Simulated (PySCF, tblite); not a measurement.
# C₅H₁₂BrPSi: geometry, infrared bands and NMR shifts

Wanted: the infrared bands and NMR shifts of C₅H₁₂BrPSi (`C=C(C)[C@@H](C)[Si@@H](P)Br`), by calculation.

Computed with tblite 0.8.0 and PySCF 2.14.0, with density-fitted response routines of our own, on a single molecule in the gas phase. Atoms are numbered from 0 throughout.

## (1) Starting geometry

20 atoms, charge 0, multiplicity 1; geometry from: force field or distance geometry start.

Bonds of the start (Å): C0–C1 1.35, C1–C2 1.51, C1–C3 1.54, C3–C4 1.53, C3–Si5 1.91, Si5–P6 2.23, Si5–Br7 2.22, C0–H8 1.08, C0–H9 1.09, C2–H10 1.08, C2–H11 1.10, C2–H12 1.10, C3–H13 1.10, C4–H14 1.11, C4–H15 1.09, C4–H16 1.09, Si5–H17 1.49, P6–H18 1.42, P6–H19 1.42.

## (2) Optimising the geometry with GFN2-xTB

What the job is given:

```
{"job": {"kind": "relax", "xc": "GFN2-xTB", "basis": "xTB"}, "charge": 0, "multiplicity": 1}
C     -0.672200    -2.000000    -0.818800
C     -0.739400    -0.809200    -0.190700
C     -1.531600    -0.669900     1.089000
C     -0.010600     0.423500    -0.751800
C     -1.014600     1.546000    -1.017700
Si     1.497800     0.978400     0.281400
P      2.946300    -0.696000     0.511800
Br     2.553900     2.640900    -0.748300
H     -0.113600    -2.132000    -1.737200
H     -1.203800    -2.874900    -0.435400
H     -0.916800    -0.324500     1.911700
H     -2.361200     0.044800     0.946200
H     -1.996000    -1.615000     1.404400
H      0.418200     0.140200    -1.722300
H     -0.554400     2.358900    -1.608800
H     -1.871800     1.179900    -1.590100
H     -1.395100     2.001200    -0.098600
H      1.081800     1.424500     1.636000
H      2.151000    -1.486800     1.383900
H      3.727000    -0.119400     1.552300
```

The run is started by

```console
$ OMP_NUM_THREADS=1 python probes_run.py task.json out
```

One launch serves the whole session: the jobs run in the order shown.

Log:

```text
step      E/eV     max force
  0    -684.83207    1.068
  1    -684.89636    0.790
  2    -684.93333    0.405
  3    -684.95275    0.409
  4    -684.97915    0.395
  5    -684.99387    0.306
  6    -685.00236    0.183
  7    -685.00639    0.173
  8    -685.00899    0.148
  9    -685.01134    0.139
 10    -685.01425    0.178
 11    -685.01746    0.141
 12    -685.02006    0.142
 13    -685.02171    0.091
 14    -685.02303    0.121
 15    -685.02430    0.118
 16    -685.02544    0.093
 17    -685.02623    0.060
 18    -685.02673    0.053
 19    -685.02716    0.068
 20    -685.02763    0.061
 21    -685.02806    0.055
 22    -685.02843    0.048
 23    -685.02879    0.050
 24    -685.02925    0.073
 25    -685.02983    0.076
 26    -685.03037    0.057
 27    -685.03077    0.053
 28    -685.03110    0.044
 29    -685.03146    0.062
 30    -685.03190    0.064
 31    -685.03237    0.059
 32    -685.03283    0.060
 33    -685.03339    0.069
 34    -685.03416    0.075
 35    -685.03513    0.087
 36    -685.03609    0.083
 37    -685.03684    0.066
 38    -685.03741    0.063
 39    -685.03793    0.057
 40    -685.03843    0.059
 41    -685.03881    0.041
 42    -685.03914    0.057
 43    -685.03954    0.064
 44    -685.04013    0.089
 45    -685.04088    0.102
 46    -685.04165    0.092
 47    -685.04232    0.057
 48    -685.04296    0.070
 49    -685.04377    0.112
 50    -685.04486    0.120
 51    -685.04595    0.080
 52    -685.04676    0.053
 53    -685.04734    0.054
 54    -685.04784    0.075
 55    -685.04831    0.070
 56    -685.04885    0.065
 57    -685.04953    0.069
 58    -685.05040    0.085
 59    -685.05109    0.093
 60    -685.05186    0.069
 61    -685.05232    0.056
 62    -685.05262    0.032
 63    -685.05288    0.038
 64    -685.05318    0.035
 65    -685.05355    0.054
 66    -685.05399    0.062
 67    -685.05448    0.057
 68    -685.05496    0.056
 69    -685.05542    0.050
 70    -685.05589    0.055
 71    -685.05640    0.061
 72    -685.05679    0.060
 73    -685.05718    0.053
 74    -685.05759    0.044
 75    -685.05809    0.057
 76    -685.05865    0.057
 77    -685.05915    0.049
 78    -685.05954    0.041
 79    -685.05984    0.049
 80    -685.06008    0.055
 81    -685.06031    0.042
 82    -685.06053    0.042
 83    -685.06077    0.031
 84    -685.06098    0.040
 85    -685.06120    0.036
 86    -685.06138    0.032
 87    -685.06152    0.026
 88    -685.06163    0.023
 89    -685.06173    0.022
 90    -685.06183    0.021
 91    -685.06190    0.020
 92    -685.06196    0.016
 93    -685.06201    0.014
 94    -685.06204    0.015
 95    -685.06207    0.013
 96    -685.06210    0.009
```

Along the way: (not every step is listed)

```
step  energy from step 0 (eV)  largest force (eV/Å)
   0                   0.0000                1.0680
   1                  -0.0643                0.7901
   2                  -0.1013                0.4048
   3                  -0.1207                0.4090
   4                  -0.1471                0.3954
   5                  -0.1618                0.3060
   6                  -0.1703                0.1832
   7                  -0.1743                0.1731
   8                  -0.1769                0.1480
  16                  -0.1934                0.0930
  24                  -0.1972                0.0726
  32                  -0.2008                0.0596
  40                  -0.2064                0.0586
  48                  -0.2109                0.0698
  56                  -0.2168                0.0654
  64                  -0.2211                0.0346
  72                  -0.2247                0.0597
  80                  -0.2280                0.0549
  88                  -0.2296                0.0228
  91                  -0.2298                0.0196
  92                  -0.2299                0.0161
  93                  -0.2299                0.0140
  94                  -0.2300                0.0154
  95                  -0.2300                0.0132
  96                  -0.2300                0.0092
```

Distances of close pairs at the start and the end, largest changes first:

```
   bond  before (Å)  after (Å)  change (Å)
 P6–H19       1.423      1.385      -0.038
 P6–H18       1.421      1.383      -0.038
  C1–C3       1.538      1.500      -0.038
  C0–C1       1.348      1.327      -0.021
Si5–H17       1.486      1.467      -0.019
 C4–H14       1.105      1.089      -0.017
  C0–H9       1.093      1.077      -0.016
 C2–H11       1.104      1.090      -0.015
```

The final coordinates are the input of the step that follows.

## (3) Harmonic vibrations with GFN2-xTB

What the job is given:

```
{"job": {"kind": "ir", "xc": "GFN2-xTB", "basis": "xTB"}, "charge": 0, "multiplicity": 1}
C     -0.341754    -1.978698    -0.690524
C     -0.684223    -0.789519    -0.211966
C     -1.601038    -0.641902     0.962917
C     -0.098684     0.468718    -0.782407
C     -1.072699     1.638593    -0.872623
Si     1.448119     0.889067     0.263120
P      2.612294    -1.005794     0.463764
Br     2.657100     2.376792    -0.886115
H      0.305190    -2.083483    -1.545965
H     -0.719811    -2.893507    -0.266126
H     -1.153484    -0.005991     1.727411
H     -2.540865    -0.183483     0.656400
H     -1.821643    -1.612265     1.400993
H      0.254323     0.243196    -1.796049
H     -0.596608     2.481568    -1.370193
H     -1.951264     1.358205    -1.451718
H     -1.398412     1.969321     0.110803
H      1.124603     1.630569     1.486663
H      1.939358    -1.419703     1.598636
H      3.634350    -0.431005     1.199943
```

Log:

```text
mode    cm-1     km/mol
  1      21.6      1.19
  2      67.6      0.75
  3      74.6      2.98
  4      89.8      5.75
  5     128.6      9.53
  6     153.6      4.70
  7     157.9      6.18
  8     171.4      0.13
  9     242.1      0.54
 10     249.9      1.14
 11     278.5      0.63
 12     376.9     11.83
 13     426.0      3.52
 14     480.1     13.85
 15     502.6     13.33
 16     516.9     27.73
 17     598.7    274.35
 18     653.4     40.51
 19     667.2    111.02
 20     700.2      9.60
 21     712.1    117.70
 22     736.7     23.61
 23     843.3     35.05
 24     883.2     31.06
 25     959.8      2.87
 26     997.3      0.74
 27    1015.3     17.26
 28    1040.4      0.75
 29    1076.8     13.36
 30    1113.5      4.18
 31    1138.0     11.09
 32    1201.6     26.34
 33    1279.9      9.45
 34    1296.4      9.57
 35    1401.2     11.61
 36    1421.1      6.12
 37    1426.9      0.64
 38    1482.4      1.65
 39    1485.0      6.10
 40    1510.3      2.09
 41    1513.7      6.00
 42    1703.8     21.62
 43    2209.5    198.17
 44    2311.2     64.91
 45    2388.0    136.82
 46    2908.8     39.72
 47    2992.1     37.73
 48    3010.3     15.13
 49    3016.7     38.37
 50    3027.3     31.16
 51    3036.6     18.85
 52    3043.0     24.89
 53    3097.0     12.87
 54    3122.2     49.36
```

Which atoms move in the most intense modes:

```
cm⁻¹  km/mol                                 atoms
 599   274.4                    H17 65 %, Si5 18 %
 653    40.5  C3 23 %, H9 13 %, H19 12 %, Si5 12 %
 667   111.0                    H17 61 %, H18 14 %
 712   117.7          H19 36 %, H18 25 %, H17 24 %
2210   198.2                              H17 97 %
2311    64.9                    H19 53 %, H18 44 %
2388   136.8                    H18 53 %, H19 44 %
3122    49.4                      H9 60 %, H8 30 %
```

## (4) NMR shieldings: PBE0/pcSseg-1

Settings changed since step 3:

```diff
@@ -1,2 +1,2 @@
-{"job": {"kind": "ir", "xc": "GFN2-xTB", "basis": "xTB"}, "charge": 0, "multiplicity": 1}
+{"job": {"kind": "nmr", "xc": "PBE0", "basis": "pcSseg-1"}, "charge": 0, "multiplicity": 1}
 C     -0.341754    -1.978698    -0.690524
```

With the program's defaults for keys left out, this is: GIAO PBE0/pcSseg-1 NMR shielding, non-relativistic, gas phase.

Log:

```text
coarse grid: 75720 points
cycle   1  E = -3401.6161009205  dE = -4.995e-01  |g| = 7.962e-01  |ddm| = 4.118e+00
cycle   2  E = -3401.6120539967  dE =  4.047e-03  |g| = 5.559e-01  |ddm| = 9.736e-01
cycle   3  E = -3401.6712557606  dE = -5.920e-02  |g| = 1.522e-01  |ddm| = 7.034e-01
cycle   4  E = -3401.6775162418  dE = -6.260e-03  |g| = 3.484e-02  |ddm| = 2.038e-01
cycle   5  E = -3401.6777276424  dE = -2.114e-04  |g| = 1.471e-02  |ddm| = 4.525e-02
cycle   6  E = -3401.6777831491  dE = -5.551e-05  |g| = 2.804e-03  |ddm| = 1.682e-02
cycle   7  E = -3401.6777848872  dE = -1.738e-06  |g| = 8.131e-04  |ddm| = 3.265e-03
final grid: 157432 points
cycle   8  E = -3401.6777591558  dE = -9.909e-08  |g| = 1.008e-03  |ddm| = 4.305e-03
cycle   9  E = -3401.6777590068  dE =  1.490e-07  |g| = 1.287e-03  |ddm| = 2.042e-03
cycle  10  E = -3401.6777593940  dE = -3.871e-07  |g| = 1.631e-04  |ddm| = 1.174e-03
cycle  11  E = -3401.6777594009  dE = -6.964e-09  |g| = 1.907e-05  |ddm| = 1.777e-04
cycle  12  E = -3401.6777594010  dE = -7.367e-11  |g| = 6.092e-06  |ddm| = 2.987e-05
converged SCF energy = -3401.6777594010

GIAO shielding tensors (ppm)
atom      isotropic    diamagn.    paramagn.     s11        s22        s33       span
  0 C       67.453     253.379    -185.925    -33.023     92.768    142.615    175.637
  1 C       34.884     264.939    -230.056    -84.048     29.681    159.019    243.067
  2 C      163.919     247.775     -83.856    152.282    156.137    183.337     31.055
  3 C      143.939     252.254    -108.315    122.945    141.168    167.702     44.757
  4 C      171.996     246.498     -74.502    163.546    167.637    184.806     21.259
  5 Si     323.211     879.075    -555.864    273.775    330.351    365.507     91.731
  6 P      602.152     967.712    -365.560    533.183    612.682    660.590    127.407
  7 Br    2706.526    3125.351    -418.825   2611.876   2671.504   2836.198    224.322
  8 H       26.481      32.781      -6.299     21.928     25.910     31.607      9.679
  9 H       26.628      31.788      -5.161     23.243     25.890     30.750      7.508
 10 H       30.383      31.484      -1.101     26.046     30.669     34.434      8.388
 11 H       29.677      29.847      -0.170     24.843     28.675     35.513     10.670
 12 H       29.977      30.674      -0.697     26.005     28.195     35.732      9.728
 13 H       29.490      34.130      -4.640     27.140     29.047     32.282      5.142
 14 H       29.947      29.392       0.555     23.899     30.523     35.419     11.520
 15 H       30.422      29.943       0.479     25.832     27.385     38.049     12.217
 16 H       30.548      30.860      -0.313     27.211     28.680     35.752      8.541
 17 H       25.790      29.679      -3.888     21.969     24.506     30.896      8.927
 18 H       30.712      31.200      -0.488     24.298     28.807     39.030     14.732
 19 H       30.413      29.089       1.324     24.533     27.789     38.916     14.382
```

Run time: 1.9 min. Hardware: 1 thread of Arm Neoverse N1, shared host; peak memory 1.1 GiB.

The references, computed at this level on geometries of the same kind, shield at (ppm): ¹H TMS 31.72, ¹³C TMS 186.9, ²⁹Si TMS 349.2, ³¹P H3PO4 318.4, ⁷⁹Br HBr 2622. Their shielding less the atom's gives the shift. The references are single molecules in the gas phase, so shifts against H2O, NH3, PH3, H3PO4 or CFCl3 are not on the usual liquid scales and can be off by tens of ppm. Atoms listed in one row are averaged.

```
        atoms                                 environment  σ (ppm)  δ (ppm)  δ scaled to CDCl3
           C1             fully substituted alkene carbon     34.9    152.0              146.5
           C0                        terminal =CH2 carbon     67.5    119.5              114.7
           C3                 allylic sp3 CH bonded to Si    143.9     43.0               40.0
           C2                       allylic methyl carbon    163.9     23.0               20.5
           C4                               methyl carbon    172.0     14.9               12.7
          H17    hydrogen on a silicon bonded to C, Br, P    25.79     5.93                  –
           H8          hydrogen on a terminal =CH2 carbon    26.48     5.24               5.04
           H9          hydrogen on a terminal =CH2 carbon    26.63     5.09               4.90
          H13  hydrogen on an allylic sp3 CH bonded to Si    29.49     2.23               2.20
H10, H11, H12        hydrogen on an allylic methyl carbon    30.01     1.70               1.71
H14, H15, H16                 hydrogen on a methyl carbon    30.31     1.41               1.44
     H18, H19       hydrogen on a phosphorus bonded to Si    30.56     1.15                  –
          Si5               silicon bonded to C, Br, P, H    323.2     25.9                  –
           P6                phosphorus bonded to Si, 2 H    602.2   -283.8                  –
          Br7                        bromine bonded to Si     2707      -84                  –
```

The scaled column applies a straight-line fit of computed shieldings to shifts measured in CDCl3, with any fitted terms for Cl, Br or S neighbours (root-mean-square error 0.16 ppm for H, 1.9 ppm for C).

Charges from the same density, by scheme (e):

```
atoms  Mulliken    IAO  Hirshfeld  ESP fit
   C0     -0.04  -0.35      -0.12    -0.66
   C1     -0.46   0.02       0.01     0.34
   C2     -0.15  -0.42      -0.12    -0.58
   C3     -0.48  -0.36      -0.11     0.00
   C4     -0.21  -0.41      -0.12    -0.48
  Si5      0.67   0.68       0.29     0.09
   P6     -0.18  -0.08      -0.01    -0.29
  Br7     -0.38  -0.27      -0.12    -0.13
```

Mayer bond orders: C0–C1 1.96, C1–C2 1.04, C1–C3 0.99, C3–C4 1.05, C3–Si5 0.86, Si5–P6 1.04, Si5–Br7 0.90.

## (5) Results

```
                                                              quantity                                         value
                             strongest single infrared mode (GFN2-xTB)                          599 cm⁻¹, 274 km/mol
                                          zero-point energy (GFN2-xTB)                                 95.7 kcal/mol
                                ¹³C shifts against TMS (PBE0/pcSseg-1)            152.0, 119.5, 43.0, 23.0, 14.9 ppm
¹H shifts against TMS (PBE0/pcSseg-1, means over atoms taken as alike)  5.93, 5.24, 5.09, 2.23, 1.70, 1.41, 1.15 ppm
                               ²⁹Si shifts against TMS (PBE0/pcSseg-1)                                      25.9 ppm
                              ³¹P shifts against H3PO4 (PBE0/pcSseg-1)                                    -283.8 ppm
                               ⁷⁹Br shifts against HBr (PBE0/pcSseg-1)                                       -84 ppm
```

Relaxing lowered the energy by 0.230 eV in 96 steps; the close pair that moved most is P6–H19, from 1.423 to 1.385 Å. No mode is imaginary among the 54: a minimum at this level. The strongest single mode, at 599 cm⁻¹, moves mainly H17. Unscaled tight-binding wavenumbers are off by several per cent, some by more. Its intensities can rank the bands wrongly. C1 (fully substituted alkene carbon) lies farthest downfield among carbon, at 152.0 ppm; as expected for a trigonal carbon in a double bond. At PBE0/pcSseg-1: The widest tensor belongs to C1: span 243 ppm, with a paramagnetic part of -230 ppm. Spin-orbit coupling is left out, which matters for shieldings and couplings at and beside the heavy atoms.
